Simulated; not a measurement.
# Ge6MoW2: properties of a relaxed candidate, part 2 of 3

The task, for Ge6MoW2: see whether it has a gap, which orbitals make up the states near it and how charge is shared, tighten the relaxation and test it by its phonons.

DFT PBE, scalar-relativistic, plane waves, PAW. Earlier steps stand in the parts before.

### Step 4. Relaxing to 0.001 eV/Å, on the response runs' mesh and smearing

Contents of input.yaml:

```yaml
crystal:
  lattice:
    - [0.0, 4.1441792, 7.0878524]
    - [2.3621601, 0.0, 7.0878524]
    - [2.3621601, 4.1441792, 0.0]
  atoms:
    - { symbol: Ge, position: [0.004218, 0.328738, 0.671262] }
    - { symbol: Ge, position: [0.337791, 0.662209, 0.337791] }
    - { symbol: Ge, position: [0.671262, 0.995782, 0.004218] }
    - { symbol: Ge, position: [0.328738, 0.004218, 0.995782] }
    - { symbol: Ge, position: [0.662209, 0.337791, 0.662209] }
    - { symbol: Ge, position: [0.995782, 0.671262, 0.328738] }
    - { symbol: Mo, position: [0.0, 0.0, 0.0] }
    - { symbol: W, position: [0.666352, 0.666352, 0.333648] }
    - { symbol: W, position: [0.333648, 0.333648, 0.666352] }
basis:
  ecutwfc: 420
kpoints:
  mp_grid: { grid: [10, 10, 10] }
hamiltonian:
  xc: pbe
scf:
  occupations: { method: fermi_dirac, width: 0.15 }
output:
  forces: true
  stress: true
  eigenvalues: true
relax:
  adjacent_minimum: "off"
  f_tol: 0.001
  max_steps: 60
  cell: { stress_tol: 0.01 }
```

Run with:

```console
$ dft run input.yaml --threads 4 --pin off --max-ram 8192MiB --backend cpu --events-out ev --progress --plain --runs-dir out
```

Log:

```text
Warning: RAYON_NUM_THREADS=4 ignored (pool sized by the plan → 4); use --threads N
band count auto-derived: 77 (N_el = 126.0; filled up to band 63; 76 by the electrons, moments and atoms)
Engine: dft, aarch64-unknown-linux-gnu
Pseudopotentials: kind: paw
Pseudopotential: Ge, paw, valence charge 14, recommended cutoff 420 eV (normal), Ge.paw
Pseudopotential: Mo, paw, valence charge 14, recommended cutoff 420 eV (normal), Mo.paw
Pseudopotential: W, paw, valence charge 14, recommended cutoff 420 eV (normal), W.paw
Functional definition: PBE
  parameter kappa = 0.804
  parameter beta = 0.06672455060314922
  exchange = pbe_x(kappa = kappa, mu = beta*pi^2/3)
  correlation = pbe_c(beta = beta)
Crystal: 9 atoms, lattice volume = 138.769 Å³
Basis set: ecut = 420 eV, 2685 PW (Γ), exchange–correlation on 120×100×64 points (8 copies of the dense FFT grid, shifted against one another)
Bands: 77, of which v1, the nominal top of the filled ones, is band 63 counted from 1 (62 counted from 0)
Symmetry: 8 space group operations
Space group: Fmmm (ITA 69), of the structure as read, at distance tolerance 5.2e-5 Å
k-points: 171 of 1000
Non-local potential: Ge, projectors of the file, l = 0: 2, l = 1: 2, l = 2: 3, l = 3: 1
Non-local potential: Mo, projectors of the file, l = 0: 3, l = 1: 2, l = 2: 2, l = 3: 1
Non-local potential: W, projectors of the file, l = 0: 3, l = 1: 2, l = 2: 2, l = 3: 1
PAW form: soft (Blöchl's): semilocal exchange-correlation on the pseudo side does not see the compensation charge
PAW one-centre angular grid: Ge, 590 points (default); XC on 64 Gauss nodes
PAW one-centre angular grid: Mo, 590 points (default); XC on 64 Gauss nodes
PAW one-centre angular grid: W, 590 points (default); XC on 64 Gauss nodes
Initial density: superposition of atomic densities (neutral atoms: chi_scale 0, normalization atom), corrected by the library's trained network
Initial wavefunctions: pseudopotential atomic-orbital guess
Functional: x = pbe(κ = 0.804, μ = 0.2195149727645171), c = pbe(β = 0.06672455060314922)
SCF iter   1: F=—  HF=-51495.648725 eV  |F-HF|=—  |Δ(HF+E_count)|=         —  Δρ=2.99e-3  dr2=1.60e-2  ethr=1.77e-3  ⟨swp⟩=5.6  Hψ=53027  notcnv=0  defer=2
preconditioner: auto → Kerker (q_TF=auto, 2.685 Å⁻¹)  [metal: Δε(μ)=0.007 eV  Ē_g=19.474 eV  σ=0.150 eV  W_gap=0.01  n_scr=42 (ndim 8)  ℏωp=31.8 eV  f_vac=0.000  D(μ)=2.53/eV (n_scr^D=18)]
SCF iter   2: F=—  HF=-51495.649430 eV  |F-HF|=—  |Δ(HF+E_count)|=   7.04e-4  Δρ=1.75e-3  dr2=6.48e-3  ethr=1.27e-5  ⟨swp⟩=1.0  Hψ=15238  notcnv=0  defer=1
SCF iter   3: F=—  HF=-51495.649537 eV  |F-HF|=—  |Δ(HF+E_count)|=   1.07e-4  Δρ=2.75e-4  dr2=2.88e-4  ethr=5.14e-6  ⟨swp⟩=2.0  Hψ=14764  notcnv=0  defer=1
SCF iter   4: F=—  HF=-51495.649470 eV  |F-HF|=—  |Δ(HF+E_count)|=   6.68e-5  Δρ=1.20e-4  dr2=4.33e-5  ethr=2.28e-7  ⟨swp⟩=2.0  Hψ=21126  notcnv=0  defer=1
SCF iter   5: F=—  HF=-51495.649532 eV  |F-HF|=—  |Δ(HF+E_count)|=   6.25e-5  Δρ=5.35e-5  dr2=4.93e-6  ethr=3.43e-8  ⟨swp⟩=2.0  Hψ=21864  notcnv=0  defer=1
SCF iter   6: F=—  HF=-51495.649532 eV  |F-HF|=—  |Δ(HF+E_count)|=   1.40e-7  Δρ=1.05e-5  dr2=3.93e-7  ethr=3.91e-9  ⟨swp⟩=2.0  Hψ=15618  notcnv=0  defer=1
SCF iter   7: F=-51495.649532 eV  HF=-51495.649532 eV  |F-HF|=1.40e-8  |Δ(HF+E_count)|=   3.89e-8  Δρ=2.90e-6  dr2=2.17e-8  ethr=7.94e-11  ⟨swp⟩=5.0  Hψ=41680  notcnv=0
SCF 1 converged in 7 iterations: F = -51495.649532 eV  dr2 = 2.17e-8
relax step   1: F+E_penalty+E_count = -51495.64953238 eV  Δ(F+E_penalty+E_count) = +0.000e0 eV  max|allowed force component| = 1.740e-2 eV/Å  Δτ_max = 0.0000 Å  P = +0.253 GPa  Ω = 138.769 Å³  (7 SCF iters, dr2 threshold 1.00e-7 eV, accepted)
Crystal: 9 atoms, lattice volume = 139.084 Å³
Initial density: handed on by an earlier stage of this run
Initial wavefunctions: those handed on with the density
iter 1 solved again at ethr=1.28e-7 eV; its pass at ethr=3.10e-3 eV (dr2=1.62e-4 eV) is discarded
SCF iter   1: F=—  HF=-51495.649716 eV  |F-HF|=—  |Δ(HF+E_count)|=         —  Δρ=4.09e-4  dr2=2.36e-4  ethr=1.28e-7  ⟨swp⟩=3.0  Hψ=55949  notcnv=0
preconditioner: auto → Kerker (q_TF=auto, 2.684 Å⁻¹)  [metal: Δε(μ)=0.012 eV  Ē_g=19.466 eV  σ=0.150 eV  W_gap=0.02  n_scr=42 (ndim 8)  ℏωp=31.8 eV  f_vac=0.000  D(μ)=2.59/eV (n_scr^D=18)]
SCF iter   2: F=—  HF=-51495.649672 eV  |F-HF|=—  |Δ(HF+E_count)|=   4.46e-5  Δρ=2.38e-4  dr2=9.44e-5  ethr=1.28e-7  ⟨swp⟩=1.1  Hψ=13181  notcnv=0
SCF iter   3: F=—  HF=-51495.649645 eV  |F-HF|=—  |Δ(HF+E_count)|=   2.72e-5  Δρ=3.77e-5  dr2=4.56e-6  ethr=7.49e-8  ⟨swp⟩=2.0  Hψ=16078  notcnv=0
iter 4 did not close the SCF: its close was put off for the readings that it lacked (scf_convergence_deferred on its scf_iter line)
SCF iter   4: F=-51495.649643 eV  HF=-51495.649644 eV  |F-HF|=1.13e-6  |Δ(HF+E_count)|=   7.28e-7  Δρ=1.59e-5  dr2=4.58e-7  ethr=3.62e-9  ⟨swp⟩=2.0  Hψ=21876  notcnv=0
iter 5 did not close the SCF: its close was put off for the readings that it lacked (scf_convergence_deferred on its scf_iter line)
SCF iter   5: F=-51495.649643 eV  HF=-51495.649644 eV  |F-HF|=5.47e-8  |Δ(HF+E_count)|=   4.33e-7  Δρ=5.69e-6  dr2=8.10e-8  ethr=3.64e-10  ⟨swp⟩=2.0  Hψ=21815  notcnv=0
SCF iter   6: F=-51495.649644 eV  HF=-51495.649644 eV  |F-HF|=6.96e-9  |Δ(HF+E_count)|=   4.55e-9  Δρ=1.30e-6  dr2=7.84e-9  ethr=6.43e-11  ⟨swp⟩=2.0  Hψ=30690  notcnv=0
SCF 2 converged in 6 iterations: F = -51495.649644 eV  dr2 = 7.84e-9
relax step   2: F+E_penalty+E_count = -51495.64964350 eV  Δ(F+E_penalty+E_count) = -1.111e-4 eV  max|allowed force component| = 1.730e-2 eV/Å  Δτ_max = 0.0020 Å  P = -0.163 GPa  Ω = 139.084 Å³  energy of the carried Pulay correction = -9.452e-5 eV  (6 SCF iters, dr2 threshold 9.00e-7 eV, accepted)
Crystal: 9 atoms, lattice volume = 138.966 Å³
iter 1 solved again at ethr=2.78e-8 eV; its pass at ethr=3.10e-3 eV (dr2=3.50e-5 eV) is discarded
SCF iter   1: F=—  HF=-51495.650004 eV  |F-HF|=—  |Δ(HF+E_count)|=         —  Δρ=1.88e-4  dr2=4.98e-5  ethr=2.78e-8  ⟨swp⟩=3.0  Hψ=58155  notcnv=0
preconditioner: auto → Kerker (q_TF=auto, 2.684 Å⁻¹)  [metal: Δε(μ)=0.006 eV  Ē_g=19.470 eV  σ=0.150 eV  W_gap=0.01  n_scr=42 (ndim 8)  ℏωp=31.8 eV  f_vac=0.000  D(μ)=2.56/eV (n_scr^D=18)]
SCF iter   2: F=—  HF=-51495.649993 eV  |F-HF|=—  |Δ(HF+E_count)|=   1.15e-5  Δρ=1.10e-4  dr2=2.07e-5  ethr=2.78e-8  ⟨swp⟩=1.0  Hψ=13172  notcnv=0
SCF iter   3: F=—  HF=-51495.649987 eV  |F-HF|=—  |Δ(HF+E_count)|=   5.80e-6  Δρ=1.71e-5  dr2=1.04e-6  ethr=1.65e-8  ⟨swp⟩=2.0  Hψ=16121  notcnv=0
iter 4 did not close the SCF: its close was put off for the readings that it lacked (scf_convergence_deferred on its scf_iter line)
SCF iter   4: F=-51495.649987 eV  HF=-51495.649987 eV  |F-HF|=2.29e-7  |Δ(HF+E_count)|=   1.34e-7  Δρ=7.13e-6  dr2=8.71e-8  ethr=8.24e-10  ⟨swp⟩=2.0  Hψ=21887  notcnv=0
iter 5 did not close the SCF: its close was put off for the readings that it lacked (scf_convergence_deferred on its scf_iter line)
SCF iter   5: F=-51495.649987 eV  HF=-51495.649987 eV  |F-HF|=1.27e-8  |Δ(HF+E_count)|=   8.88e-8  Δρ=2.52e-6  dr2=1.77e-8  ethr=6.91e-11  ⟨swp⟩=2.0  Hψ=21803  notcnv=0
SCF iter   6: F=-51495.649987 eV  HF=-51495.649987 eV  |F-HF|=1.32e-9  |Δ(HF+E_count)|=   1.40e-9  Δρ=5.76e-7  dr2=1.57e-9  ethr=1.40e-11  ⟨swp⟩=2.0  Hψ=28594  notcnv=0
SCF 3 converged in 6 iterations: F = -51495.649987 eV  dr2 = 1.57e-9
relax step   3: F+E_penalty+E_count = -51495.64998667 eV  Δ(F+E_penalty+E_count) = -3.432e-4 eV  max|allowed force component| = 1.846e-3 eV/Å  Δτ_max = 0.0013 Å  P = -0.006 GPa  Ω = 138.966 Å³  energy of the carried Pulay correction = -5.904e-5 eV  (6 SCF iters, dr2 threshold 5.24e-7 eV, accepted)
Crystal: 9 atoms, lattice volume = 138.960 Å³
iter 1 solved again at ethr=1.17e-10 eV; its pass at ethr=3.10e-3 eV (dr2=1.47e-7 eV) is discarded
SCF iter   1: F=—  HF=-51495.649992 eV  |F-HF|=—  |Δ(HF+E_count)|=         —  Δρ=1.31e-5  dr2=1.53e-7  ethr=1.17e-10  ⟨swp⟩=2.0  Hψ=52264  notcnv=0
preconditioner: auto → Kerker (q_TF=auto, 2.684 Å⁻¹)  [metal: Δε(μ)=0.006 eV  Ē_g=19.471 eV  σ=0.150 eV  W_gap=0.01  n_scr=42 (ndim 8)  ℏωp=31.8 eV  f_vac=0.000  D(μ)=2.57/eV (n_scr^D=18)]
SCF iter   2: F=—  HF=-51495.649989 eV  |F-HF|=—  |Δ(HF+E_count)|=   2.97e-6  Δρ=7.61e-6  dr2=6.89e-8  ethr=1.17e-10  ⟨swp⟩=1.0  Hψ=13167  notcnv=0
SCF iter   3: F=—  HF=-51495.649989 eV  |F-HF|=—  |Δ(HF+E_count)|=   1.25e-8  Δρ=9.84e-7  dr2=4.80e-9  ethr=5.47e-11  ⟨swp⟩=2.0  Hψ=15258  notcnv=0
SCF iter   4: F=—  HF=-51495.649989 eV  |F-HF|=—  |Δ(HF+E_count)|=  6.98e-10  Δρ=3.71e-7  dr2=2.68e-10  ethr=3.81e-12  ⟨swp⟩=2.0  Hψ=21552  notcnv=0
iter 5 did not close the SCF: its close was put off for the readings that it lacked (scf_convergence_deferred on its scf_iter line)
SCF iter   5: F=-51495.649989 eV  HF=-51495.649989 eV  |F-HF|=8.73e-11  |Δ(HF+E_count)|=  2.47e-10  Δρ=1.80e-7  dr2=9.81e-11  ethr=1.00e-12  ⟨swp⟩=2.0  Hψ=18127  notcnv=0
SCF iter   6: F=-51495.649989 eV  HF=-51495.649989 eV  |F-HF|=1.46e-11  |Δ(HF+E_count)|=  7.28e-12  Δρ=4.76e-8  dr2=7.74e-12  ethr=1.00e-12  ⟨swp⟩=3.0  Hψ=38221  notcnv=0
SCF 4 converged in 6 iterations: F = -51495.649989 eV  dr2 = 7.74e-12
relax step   4: F+E_penalty+E_count = -51495.64998875 eV  Δ(F+E_penalty+E_count) = -2.078e-6 eV  max|allowed force component| = 7.186e-4 eV/Å  Δτ_max = 0.0002 Å  P = +0.001 GPa  Ω = 138.960 Å³  energy of the carried Pulay correction = -5.738e-5 eV  (6 SCF iters, dr2 threshold 2.13e-10 eV, accepted)
Initial wavefunctions: pseudopotential atomic-orbital guess (no wavefunctions were taken with the density)
iter 1 solved again at ethr=6.12e-9 eV; its pass at ethr=3.10e-3 eV (dr2=7.71e-6 eV) is discarded
SCF iter   1: F=—  HF=-51495.650051 eV  |F-HF|=—  |Δ(HF+E_count)|=         —  Δρ=3.40e-6  dr2=1.58e-9  ethr=6.12e-9  ⟨swp⟩=3.1  Hψ=90823  notcnv=0
SCF iter   2: F=—  HF=-51495.650048 eV  |F-HF|=—  |Δ(HF+E_count)|=   2.92e-6  Δρ=1.87e-6  dr2=7.33e-10  ethr=1.26e-12  ⟨swp⟩=3.0  Hψ=26463  notcnv=0
SCF iter   3: F=—  HF=-51495.650048 eV  |F-HF|=—  |Δ(HF+E_count)|=   3.74e-9  Δρ=5.33e-7  dr2=6.83e-11  ethr=1.00e-12  ⟨swp⟩=1.9  Hψ=23061  notcnv=0
SCF iter   4: F=—  HF=-51495.650048 eV  |F-HF|=—  |Δ(HF+E_count)|=  2.18e-10  Δρ=8.29e-8  dr2=4.60e-12  ethr=1.00e-12  ⟨swp⟩=1.0  Hψ=13167  notcnv=0
iter 5 did not close the SCF: its close was put off for the readings that it lacked (scf_convergence_deferred on its scf_iter line)
SCF iter   5: F=-51495.650048 eV  HF=-51495.650048 eV  |F-HF|=1.46e-11  |Δ(HF+E_count)|=  7.28e-12  Δρ=1.21e-8  dr2=1.77e-13  ethr=1.00e-12  ⟨swp⟩=1.0  Hψ=13167  notcnv=0
iter 6 did not close the SCF: its close was put off for the readings that it lacked (scf_convergence_deferred on its scf_iter line)
SCF iter   6: F=-51495.650048 eV  HF=-51495.650048 eV  |F-HF|=0.00e0  |Δ(HF+E_count)|=  7.28e-12  Δρ=5.34e-9  dr2=5.55e-14  ethr=1.00e-12  ⟨swp⟩=1.0  Hψ=13167  notcnv=0
iter 7 did not close the SCF: its close was put off for the readings that it lacked (scf_convergence_deferred on its scf_iter line)
SCF iter   7: F=-51495.650048 eV  HF=-51495.650048 eV  |F-HF|=2.91e-11  |Δ(HF+E_count)|=  1.46e-11  Δρ=2.04e-9  dr2=1.15e-14  ethr=1.00e-12  ⟨swp⟩=1.0  Hψ=13167  notcnv=0
iter 8 did not close the SCF: its close was put off for the readings that it lacked (scf_convergence_deferred on its scf_iter line)
SCF iter   8: F=-51495.650048 eV  HF=-51495.650048 eV  |F-HF|=7.28e-12  |Δ(HF+E_count)|=  1.46e-11  Δρ=6.70e-10  dr2=2.56e-15  ethr=1.00e-12  ⟨swp⟩=1.0  Hψ=13167  notcnv=0
SCF iter   9: F=-51495.650048 eV  HF=-51495.650048 eV  |F-HF|=1.46e-11  |Δ(HF+E_count)|=    0.00e0  Δρ=1.94e-10  dr2=9.75e-17  ethr=1.00e-12  ⟨swp⟩=2.0  Hψ=28206  notcnv=0
SCF 5 converged in 9 iterations: F = -51495.650048 eV  dr2 = 9.75e-17
relax step   5: F+E_penalty+E_count = -51495.65004761 eV  Δ(F+E_penalty+E_count) = -5.886e-5 eV  max|allowed force component| = 7.200e-4 eV/Å  Δτ_max = 0.0000 Å  P = +0.001 GPa  Ω = 138.960 Å³  stress off target by 2.17e-3 GPa  SCF on the basis re-selected at this cell (its energy is not comparable with the rows above)  (9 SCF iters)
basis re-selected at this cell: Δ(F+E_penalty+E_count) = -5.886e-5 eV, ΔP = -0.000 GPa vs the last step (what re-selecting the basis moved, of the pressure what is left beyond the Pulay correction that the steps carried, after the strain that the cell walked since its last selection, with what the two solves' SCF thresholds leave and, on support functions, any second-order correction that the steps lacked; it is no measure of the basis error at this ecutwfc). This SCF's stress stands 2.17e-3 GPa from its target on what of the cell is left free (relax.cell.stress_tol is 1.00e-2 GPa) and its largest allowed force component is 7.20e-4 eV/Å (relax.f_tol is 1.00e-3 eV/Å): within both
SCF converged after 9 iterations
Free energy (F): -51495.650048 eV
Harris-Foulkes:  -51495.650048 eV  (|F-HF|=1.46e-11)
Internal energy: -51495.457843 eV  (E = F + TS)
E sigma→0 (E₀):  -51495.553945 eV
Entropy (-TS):   -0.192205 eV (-21.356 meV/atom)
Fermi energy:    17.042111 eV
--- Per-component energies (eV) ---
  E_band       = -624.102684
  E_kinetic    = 2019.731341
  E_local      = -13760.724089  (includes V_loc(G=0)·N_el)
  E_nonlocal   = 2659.399086
  E_hartree    = 5917.461142
  E_xc         = -1176.063717
  E_vxc        = -1101.989817  (∫ρ·V_xc dr)
  E_paw        = -32448.455566  (= ΣΔE_a)
  E_vpaw       = -2275.443371  (= ΣTr[D̂ρ^β])
  E_aug_tail   = 0.001881  (compensation charges beyond the density's cutoff)
  E_ewald      = -14706.807921
  E_smearing   = -0.192205  (= −TS)
  E_closure    = 0.000000  (closes the sum)
  Σ components = -51495.650048   (vs F -51495.650048, Δ=0.00e0)
--- Forces (eV/Å), atoms counted from 1 ---
  atom   1  Ge     0.00000000    -0.00011575     0.00035700
  atom   2  Ge     0.00000000     0.00015761     0.00000000
  atom   3  Ge     0.00000000    -0.00011575    -0.00035700
  atom   4  Ge     0.00000000     0.00011575     0.00035700
  atom   5  Ge     0.00000000    -0.00015761     0.00000000
  atom   6  Ge     0.00000000     0.00011575    -0.00035700
  atom   7  Mo     0.00000000     0.00000000     0.00000000
  atom   8  W      0.00000000     0.00000000    -0.00072004
  atom   9  W      0.00000000     0.00000000     0.00072004
  max |Σ_I F_I| component: 1.08e-19 eV/Å
--- Stress (GPa, compression-positive) ---
        0.001116       0.000000       0.000000
        0.000000       0.002172       0.000000
        0.000000       0.000000       0.001167
  P = ⅓ Tr σ = 0.0015 GPa (0.015 kbar)
--- Band table (eV; the first three rows and the last of 171) ---
  k-point 0: bands = ["-56.9670", "-56.9630", "-43.9032", "-21.2952", "-21.2941", "-21.2374", "-21.2342", "-21.2157", "-21.2033", "-18.0644", "-18.0523", "-17.9929", "-7.7408", "-7.7397", "-7.6999", "-7.6976", "-7.6839", "-7.6825", "-7.6817", "-7.6768", "-7.6684", "-7.6683", "-7.6650", "-7.6563", "-7.6555", "-7.6430", "-7.6384", "-7.6301", "-7.6278", "-7.6255", "-7.6235", "-7.6158", "-7.6146", "-7.6144", "-7.6129", "-7.6023", "-7.5945", "-7.5938", "-7.5895", "-7.5744", "-7.5538", "-7.5527", "3.3474", "6.1081", "6.2232", "10.7013", "10.7186", "10.9614", "11.2701", "11.4344", "11.6041", "11.7082", "12.0935", "14.3454", "14.4161", "14.4216", "14.6816", "14.6830", "14.7752", "14.8278", "15.0504", "15.1897", "17.5854", "19.4754", "19.6519", "19.7799", "19.7801", "19.8838", "20.0017", "20.1830", "20.3458", "20.3965", "20.4116", "20.4465", "20.4741", "20.5135", "20.8910"]
  k-point 1: bands = ["-56.9669", "-56.9631", "-43.9032", "-21.2963", "-21.2950", "-21.2367", "-21.2334", "-21.2155", "-21.2037", "-18.0643", "-18.0527", "-17.9930", "-7.7391", "-7.7381", "-7.7005", "-7.6962", "-7.6876", "-7.6870", "-7.6856", "-7.6821", "-7.6720", "-7.6662", "-7.6625", "-7.6586", "-7.6567", "-7.6487", "-7.6426", "-7.6254", "-7.6238", "-7.6222", "-7.6205", "-7.6186", "-7.6134", "-7.6121", "-7.6085", "-7.5995", "-7.5944", "-7.5913", "-7.5906", "-7.5739", "-7.5549", "-7.5535", "3.4530", "6.0245", "6.4717", "9.8964", "10.0256", "10.7040", "11.3027", "11.5547", "12.2901", "12.3472", "12.5040", "14.3032", "14.3339", "14.3917", "14.5890", "14.6501", "14.8527", "14.8891", "15.0220", "15.1312", "17.2715", "18.9120", "19.0450", "19.1896", "19.4571", "19.7249", "19.8413", "19.9794", "20.2149", "20.4645", "20.5775", "20.6318", "20.9481", "21.1445", "21.3793"]
  k-point 2: bands = ["-56.9667", "-56.9634", "-43.9031", "-21.2989", "-21.2974", "-21.2350", "-21.2317", "-21.2149", "-21.2048", "-18.0642", "-18.0537", "-17.9933", "-7.7344", "-7.7338", "-7.7039", "-7.6986", "-7.6949", "-7.6933", "-7.6919", "-7.6915", "-7.6800", "-7.6697", "-7.6660", "-7.6632", "-7.6593", "-7.6499", "-7.6461", "-7.6241", "-7.6212", "-7.6167", "-7.6139", "-7.6118", "-7.6102", "-7.6094", "-7.6007", "-7.5935", "-7.5931", "-7.5908", "-7.5856", "-7.5720", "-7.5577", "-7.5557", "3.7654", "6.0663", "6.8984", "8.8495", "9.1664", "10.2284", "11.3088", "11.7468", "12.6136", "13.0954", "13.2526", "14.0966", "14.3376", "14.3899", "14.5732", "14.6238", "14.9760", "15.0291", "15.1154", "15.2179", "16.5628", "18.1538", "18.1854", "18.6715", "19.0813", "19.2960", "19.4778", "19.8780", "20.4893", "20.5656", "20.7077", "20.8557", "21.2207", "21.4967", "21.9833"]
  k-point 170: bands = ["-56.9670", "-56.9630", "-43.9032", "-21.2957", "-21.2931", "-21.2369", "-21.2352", "-21.2153", "-21.2037", "-18.0645", "-18.0523", "-17.9929", "-7.7218", "-7.7176", "-7.7154", "-7.7018", "-7.6870", "-7.6827", "-7.6812", "-7.6799", "-7.6726", "-7.6688", "-7.6648", "-7.6557", "-7.6543", "-7.6526", "-7.6493", "-7.6299", "-7.6297", "-7.6250", "-7.6204", "-7.6198", "-7.6135", "-7.6110", "-7.6059", "-7.5971", "-7.5963", "-7.5918", "-7.5791", "-7.5729", "-7.5650", "-7.5601", "4.0413", "4.2496", "7.4518", "10.6496", "10.9917", "11.2517", "11.2731", "11.5397", "11.6641", "11.7148", "12.8465", "13.3367", "13.4334", "14.2576", "14.4960", "14.5146", "15.2434", "15.3364", "15.6519", "15.6903", "15.7891", "18.2308", "18.5161", "19.2042", "19.2082", "19.7480", "20.0324", "20.2270", "20.3416", "20.4211", "20.4586", "20.6245", "20.7205", "21.0058", "21.2512"]
--- Relaxed structure (4 steps of the walk, 4 accepted, 1 SCFs on fresh bases) ---
  F+E_penalty+E_count = -51495.65004761 eV   max|allowed force component| = 7.200e-4 eV/Å   (the final SCF, on the basis selected at the relaxed cell)
  cell:  # Å, volume = 138.9603 Å³
    - [0.0, 4.151785106371908, 7.085979448044534]
    - [2.3617072698477384, 0.0, 7.085979448044534]
    - [2.3617072698477384, 4.151785106371908, 0.0]
  atoms:
    - { symbol: Ge, position: [0.004153799456339813, 0.3287818689822137, 0.6712181310177863] }
    - { symbol: Ge, position: [0.3377970158387515, 0.6622029841612485, 0.33779701583875155] }
    - { symbol: Ge, position: [0.671218131017786, 0.9958462005436599, 0.00415379945634009] }
    - { symbol: Ge, position: [0.32878186898221334, 0.004153799456340146, 0.9958462005436599] }
    - { symbol: Ge, position: [0.6622029841612482, 0.33779701583875177, 0.6622029841612482] }
    - { symbol: Ge, position: [0.9958462005436596, 0.6712181310177864, 0.3287818689822136] }
    - { symbol: Mo, position: [-3.245274428036296e-22, 1.1743399195275008e-21, -1.1743399195275008e-21] }
    - { symbol: W, position: [0.6664174613341378, 0.666417461334138, 0.33358253866586207] }
    - { symbol: W, position: [0.33358253866586174, 0.33358253866586207, 0.666417461334138] }
```

Wall time 2.7 min (4 threads of Arm Neoverse V1, shared host); peak memory 1.6 GiB.

Step by step:

| step | energy from step 1 (eV/cell) | largest force component (eV/Å) | pressure (GPa) | volume (Å³) |
| --- | --- | --- | --- | --- |
| 1 | 0.0000 | 0.0174 | 0.25 | 138.77 |
| 2 | -0.0001 | 0.0173 | -0.16 | 139.08 |
| 3 | -0.0005 | 0.0018 | -0.01 | 138.97 |
| 4 | -0.0005 | 0.0007 | 0.00 | 138.96 |
| 5 | -0.0005 | 0.0007 | 0.00 | 138.96 |

Step 1 is the start. Step 5 repeats the geometry before it on a plane-wave basis chosen anew for that cell, so its energy need not be comparable with the rows above.

Lengths and angles in the start's conventional setting:

|  | before | after | change |
| --- | --- | --- | --- |
| a (Å) | 4.724 | 4.723 | 0.0 % |
| b (Å) | 8.288 | 8.304 | +0.2 % |
| c (Å) | 14.176 | 14.172 | 0.0 % |
| volume (Å³/atom) | 15.42 | 15.44 | +0.1 % |
| shortest distance (Å) | 2.689 | 2.694 | +0.2 % |
| space group (0.01 Å) | Fmmm | Fmmm | same |

The run keeps the 8 symmetry operations of the start, so it could not have lowered the symmetry.

[end of part 2 of 3]
